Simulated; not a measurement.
# Sn2TeS (ordered alloy on rocksalt lattice): testing the settings of optics runs, part 2 of 2

Aim: run 3 optics inputs for Sn2TeS (ordered alloy on rocksalt lattice) as typed, and read from each log whether it ends well.

Plane waves, PAW; the settings change from run to run, as each input shows; no spin-orbit coupling unless a run is so named. The steps go on from the part before.

### Step 4. Run 3

Input file input.yaml:

```yaml
crystal:
  lattice:
    - [4.3218307399, 0.0, 0.0]
    - [0.0, 4.3218307399, 0.0]
    - [0.0, 0.0, 6.1499981106]
  atoms:
    - { symbol: S, position: [0.0, 0.0, 0.0] }
    - { symbol: Sn, position: [0.0, 0.0, 0.5] }
    - { symbol: Te, position: [0.5, 0.5, 0.5] }
    - { symbol: Sn, position: [0.5, 0.5, 0.0] }
kpoints:
  mp_grid: { grid: [4, 4, 2] }
hamiltonian:
  xc: r2scan
scf:
  occupations: { method: fermi_dirac, width: 0.02 }
output:
  optics:
    e_range: [2, 15]
    de: 0.05
    sigma: 0.03
    scissors: 0
    scheme: fermi_dirac
    drude_damping: 0.02
    bands: auto
```

Started as:

```sh
> dft run input.yaml --threads 4 --pin off --max-ram 3686MiB --backend cpu --events-out ev --progress --plain --runs-dir out
```

Standard output:

```text
Warning: RAYON_NUM_THREADS=4 ignored (pool sized by the plan → 4); use --threads N
Engine: dft, aarch64-unknown-linux-gnu
Pseudopotentials: kind: paw
Pseudopotential: S, paw, valence charge 6, recommended cutoff 500 eV (meta_gga), S.paw
Pseudopotential: Sn, paw, valence charge 14, recommended cutoff 500 eV (meta_gga), Sn.paw
Pseudopotential: Te, paw, valence charge 16, recommended cutoff 500 eV (meta_gga), Te.paw
Functional definition: r2SCAN
  parameter k0 = 0.174
  parameter k1 = 0.065
  parameter a1 = 4.9479
  exchange = r2scan_x(k0 = k0, k1 = k1, a1 = a1)
  correlation = r2scan_c
Crystal: 4 atoms, lattice volume = 114.871 Å³
Basis set: ecut = 500 eV, 2895 PW (Γ), exchange–correlation on 128×128×180 points (64 copies of the dense FFT grid, shifted against one another)
Bands: 30, of which v1, the nominal top of the filled ones, is band 25 counted from 1 (24 counted from 0)
Symmetry: 16 space group operations
Space group: P4/mmm (ITA 123), of the structure as read, at distance tolerance 4.9e-5 Å
k-points: 12 of 32
Non-local potential: S, projectors of the file, l = 0: 2, l = 1: 2, l = 2: 2
Non-local potential: Sn, projectors of the file, l = 0: 2, l = 1: 2, l = 2: 2, l = 3: 2
Non-local potential: Te, projectors of the file, l = 0: 2, l = 1: 2, l = 2: 2, l = 3: 2
PAW form: soft (Blöchl's): semilocal exchange-correlation on the pseudo side does not see the compensation charge
PAW frozen core: S, regenerated for the run's functional (the file was generated under x = pbe(κ = 0.804, μ = 0.2195149727645171), c = pbe(β = 0.06672455060314922))
PAW frozen core: Sn, regenerated for the run's functional (the file was generated under x = pbe(κ = 0.804, μ = 0.2195149727645171), c = pbe(β = 0.06672455060314922))
PAW frozen core: Te, regenerated for the run's functional (the file was generated under x = pbe(κ = 0.804, μ = 0.2195149727645171), c = pbe(β = 0.06672455060314922))
PAW one-centre angular grid: S, 302 points (default); XC on 160 Gauss nodes
PAW one-centre angular grid: Sn, 590 points (default); XC on 249 of its mesh's 2787 points in the sphere
PAW one-centre angular grid: Te, 590 points (default); XC on 160 Gauss nodes
Initial density: superposition of atomic densities (neutral atoms: chi_scale 0, normalization atom), corrected by the library's trained network
Initial wavefunctions: pseudopotential atomic-orbital guess
Functional: x = r2scan, c = r2scan; τ floored in thin density (d = 2e-4 eV/Å³)
SCF iter   1: F=—  HF=-19978.459555 eV  |F-HF|=—  |Δ(HF+E_count)|=         —  Δρ=5.07e-3  dr2=2.39e-2  dr2_τ=2.16e-3  ethr=1.77e-3  ⟨swp⟩=8.8  Hψ=1765  notcnv=0
preconditioner: auto → Resta (q_TF=auto, 2.375 Å⁻¹)  ε∞=4.5  [insulator: Δε(μ)=0.245 eV  Ē_g=8.297 eV  σ=0.020 eV  W_gap=1.00  n_scr=28 (ndim 8)  ℏωp=15.5 eV  f_vac=0.004  D(μ)=0.03/eV (n_scr^D=0)  ε∞_Penn≈4.5]
SCF iter   2: F=—  HF=-19978.481722 eV  |F-HF|=—  |Δ(HF+E_count)|=   2.22e-2  Δρ=2.89e-3  dr2=9.88e-3  dr2_τ=1.01e-4  ethr=4.79e-5  ⟨swp⟩=2.2  Hψ=698  notcnv=0  defer=10
SCF iter   3: F=—  HF=-19978.482574 eV  |F-HF|=—  |Δ(HF+E_count)|=   8.52e-4  Δρ=7.37e-4  dr2=5.37e-4  dr2_τ=3.13e-5  ethr=1.98e-5  ⟨swp⟩=2.2  Hψ=500  notcnv=0  defer=10
SCF iter   4: F=—  HF=-19978.482544 eV  |F-HF|=—  |Δ(HF+E_count)|=   3.01e-5  Δρ=2.20e-4  dr2=6.59e-5  dr2_τ=2.28e-6  ethr=1.07e-6  ⟨swp⟩=2.0  Hψ=589  notcnv=0  defer=10
SCF iter   5: F=—  HF=-19978.482562 eV  |F-HF|=—  |Δ(HF+E_count)|=   1.77e-5  Δρ=6.67e-5  dr2=6.72e-6  dr2_τ=4.12e-7  ethr=1.32e-7  ⟨swp⟩=2.0  Hψ=529  notcnv=0  defer=10
SCF iter   6: F=—  HF=-19978.482570 eV  |F-HF|=—  |Δ(HF+E_count)|=   8.30e-6  Δρ=2.13e-5  dr2=6.52e-7  dr2_τ=2.86e-8  ethr=1.34e-8  ⟨swp⟩=2.1  Hψ=531  notcnv=0  defer=10
SCF iter   7: F=—  HF=-19978.482569 eV  |F-HF|=—  |Δ(HF+E_count)|=   1.44e-6  Δρ=5.88e-6  dr2=4.89e-8  dr2_τ=1.91e-9  ethr=1.30e-9  ⟨swp⟩=2.2  Hψ=486  notcnv=0  defer=10
SCF iter   8: F=—  HF=-19978.482569 eV  |F-HF|=—  |Δ(HF+E_count)|=   9.73e-9  Δρ=1.22e-6  dr2=2.17e-9  dr2_τ=4.93e-11  ethr=9.78e-11  ⟨swp⟩=2.0  Hψ=590  notcnv=0  defer=10
SCF iter   9: F=—  HF=-19978.482569 eV  |F-HF|=—  |Δ(HF+E_count)|=  1.27e-10  Δρ=4.40e-7  dr2=2.22e-10  dr2_τ=5.14e-12  ethr=4.34e-12  ⟨swp⟩=2.0  Hψ=591  notcnv=0  defer=10
SCF iter  10: F=—  HF=-19978.482569 eV  |F-HF|=—  |Δ(HF+E_count)|=  1.20e-10  Δρ=1.11e-7  dr2=1.29e-11  dr2_τ=6.99e-13  ethr=1.00e-12  ⟨swp⟩=2.0  Hψ=529  notcnv=0  defer=10
SCF iter  11: F=-19978.482569 eV  HF=-19978.482569 eV  |F-HF|=0.00e0  |Δ(HF+E_count)|=  7.28e-12  Δρ=1.68e-8  dr2=4.77e-13  dr2_τ=5.34e-15  ethr=1.00e-12  ⟨swp⟩=6.9  Hψ=1067  notcnv=0
SCF 1 converged in 11 iterations: F = -19978.482569 eV  dr2 = 4.77e-13
NSCF: frozen V_eff on 12 k-points
Optics k sum: 0 of 12 k-points
[...]
output.optics: what the bands over the 115 summed would add to eps1, eps2 and the energy-loss function is held between a lower and an upper bound (5 Lanczos steps). eps1, eps2 and their loss function (loss_summed_bands) are given on every row as the summed bands alone make them. Along an axis, on a row where the two bounds hold the loss function to about 1 % of the greater of itself and 0.5 % of |1/eps|, its cell (loss_completed) is given, with the completed eps1 and eps2 that it is formed of (a cell that is left empty reads nan in the table and null in the record). The two bounds hold it so along every axis on all 261 rows up to 15.000 eV. The run works to bound the rows up to 31.989 eV and no higher ones: a peak of the loss function over that energy may be left empty with no warning. To have the run work for it, set output.optics.bands.spectra_wanted_up_to to a higher energy. perfect_screening_sum, loss_f_sum_n_eff and, beside carriers, perfect_screening_limit are those of loss_summed_bands: over the bounded function the two sums would run over rows that are not all bounded, and lack what the bands left out lay past the top of the energy grid. Bounded is said of the bands left out alone, which are those that the basis at basis.ecutwfc holds: it says nothing of that cutoff, of the k-point mesh, of what the sum inside its cells errs by (eps2_relative_error), of the factors of all_electron_strengths, nor of how far the SCF is converged. The bands left out are taken at the k-points, and what their mean over the points' cells stands off that by is in neither bound: the run's estimate of it, which the test of a row counts in, is 0.17 % of |eps| at the most among the values given; where the mean stood off by over 0.5 % the points' spread read 0.1 to 3 times that
SCF converged after 11 iterations
Free energy (F): -19978.482569 eV
Harris-Foulkes:  -19978.482569 eV  (|F-HF|=0.00e0)
Internal energy: -19978.482474 eV  (E = F + TS)
E sigma→0 (E₀):  -19978.482521 eV
Entropy (-TS):   -0.000095 eV (-0.024 meV/atom)
Fermi energy:    9.093260 eV
--- Per-component energies (eV) ---
  E_band       = -512.943023
  E_kinetic    = 654.619492
  E_local      = -3451.965029  (includes V_loc(G=0)·N_el)
  E_nonlocal   = -348.777902
  E_hartree    = 2067.741355
  E_xc         = -957.582867
  E_vxc        = -415.702019  (∫ρ·V_xc dr)
  E_paw        = -13606.163946  (= ΣΔE_a)
  E_vpaw       = -1110.950579  (= ΣTr[D̂ρ^β])
  E_aug_tail   = -0.000038  (compensation charges beyond the density's cutoff)
  E_vtau       = 24.350353  (kinetic-family band-sum trace: ∫τ·v_τ [+ j·A + Jᵃ·Aᵃ] dr)
  E_ewald      = -4337.999269
  E_core_change = 1.645728  (= ΣΔE_core)
  E_smearing   = -0.000095  (= −TS)
  E_closure    = -0.000000  (closes the sum)
  Σ components = -19978.482569   (vs F -19978.482569, Δ=0.00e0)
--- Band table (eV; the first three rows and the last of 12) ---
  k-point 0: bands = ["-29.3949", "-29.3869", "-29.3527", "-29.3498", "-29.3498", "-14.0023", "-13.9850", "-13.9807", "-13.9799", "-13.9799", "-13.9537", "-13.9191", "-13.9191", "-13.8779", "-13.8600", "-5.0841", "-3.6604", "2.3092", "2.9597", "4.0197", "4.7829", "4.7829", "6.2544", "6.2544", "6.3093", "11.5629", "12.4263", "12.7246", "12.7246", "14.1137"]
  k-point 1: bands = ["-29.3949", "-29.3869", "-29.3525", "-29.3497", "-29.3497", "-13.9973", "-13.9849", "-13.9806", "-13.9791", "-13.9791", "-13.9567", "-13.9203", "-13.9203", "-13.8780", "-13.8601", "-4.5971", "-4.3283", "1.6815", "2.7651", "5.2714", "5.2714", "5.6200", "5.6200", "6.5431", "6.8868", "10.6609", "11.1124", "12.0569", "12.6633", "12.6633"]
  k-point 2: bands = ["-29.3949", "-29.3862", "-29.3524", "-29.3499", "-29.3497", "-13.9973", "-13.9913", "-13.9814", "-13.9794", "-13.9758", "-13.9529", "-13.9210", "-13.9194", "-13.8739", "-13.8628", "-4.7738", "-3.5975", "1.2162", "2.4409", "3.3649", "5.2953", "5.7778", "6.0602", "6.5623", "7.6914", "10.7257", "10.8601", "12.0830", "12.0880", "12.1735"]
  k-point 11: bands = ["-29.3957", "-29.3843", "-29.3515", "-29.3501", "-29.3501", "-14.0123", "-13.9829", "-13.9820", "-13.9820", "-13.9615", "-13.9479", "-13.9229", "-13.9229", "-13.8760", "-13.8616", "-3.9861", "-3.0296", "1.3491", "1.3622", "3.2658", "3.2658", "4.1575", "4.1575", "7.2579", "8.1028", "9.9612", "10.1444", "12.5389", "12.5389", "14.6068"]
```

It took 67 s on 4 threads of Arm Neoverse V1, shared host; peak memory 1.2 GiB.

From the head of optics.tsv:

```
# eps2_relative_error = 0.0109
# drude_weight_relative_error = 1.1827
# drude_damping_ev = 2e-2
# drude_plasma_energy_squared_ev2(xx yy zz xy xz yz) = 1.157137 1.157137 1.356925 0.000000 0.000000 0.000000
# drude_plasma_energy_ev(xx yy zz) = 1.075703 1.075703 1.164871
# f_sum_n_eff(xx yy zz) = 48.572032 48.572032 48.690332 of n_electrons = 50.000000
# n_bands = 115
# n_bands_set_by = photon_energy
# valid_up_to_ev = 37.595784
```

The dielectric function from optics.tsv (yy equals xx), one row in 17 (narrow peaks fall between the rows):

```tsv
E (eV)	ε₂ xx	ε₂ zz	ε₁ xx	ε₁ zz
2.00	41.39	50.85	6.69	1.60
2.85	18.35	19.61	-6.87	-11.50
3.70	9.51	10.69	-9.06	-9.63
4.55	4.60	4.41	-5.66	-5.96
5.40	2.63	2.43	-2.90	-2.73
6.25	3.36	3.01	-0.73	-0.18
7.10	3.64	3.39	-1.36	-0.97
7.95	3.58	3.80	-1.71	-1.73
8.80	2.20	2.85	-2.11	-1.69
9.65	1.82	1.78	-1.55	-1.70
10.50	1.28	1.16	-1.19	-1.28
11.35	0.98	1.01	-1.14	-1.05
12.20	0.68	0.70	-0.70	-0.72
13.05	0.57	0.60	-0.45	-0.47
13.90	0.49	0.49	-0.29	-0.29
14.75	0.37	0.38	-0.10	-0.09
```

### Step 5. Summary

The summary covers parts 1 to 2.

```tsv
run	settings	ended	result	fault	time
1	PBE, 4×4×4, fermi-dirac width 0.15 eV, scissors 0 eV	ended, no usable result		the energy step is wider than the whole range	70 s
2	LDA, 4×4×4, gaussian width 0.03 eV, scissors 0 eV	converged	tallest peak of ε₂: 57.1 at 1.75 eV (the range starts at 0.5 eV, above the onset)		72 s
3	r2SCAN, 4×4×2, fermi-dirac width 0.03 eV, scissors 0 eV	converged	tallest peak of ε₂: none; ε₂ is largest at the low end of the range (44.5 at 2.00 eV) (the range starts at 2.0 eV, above the onset)		67 s
```

In words: 1 ended, no usable result, 2 converged. These numbers test the settings; they aren't properties of the solid.
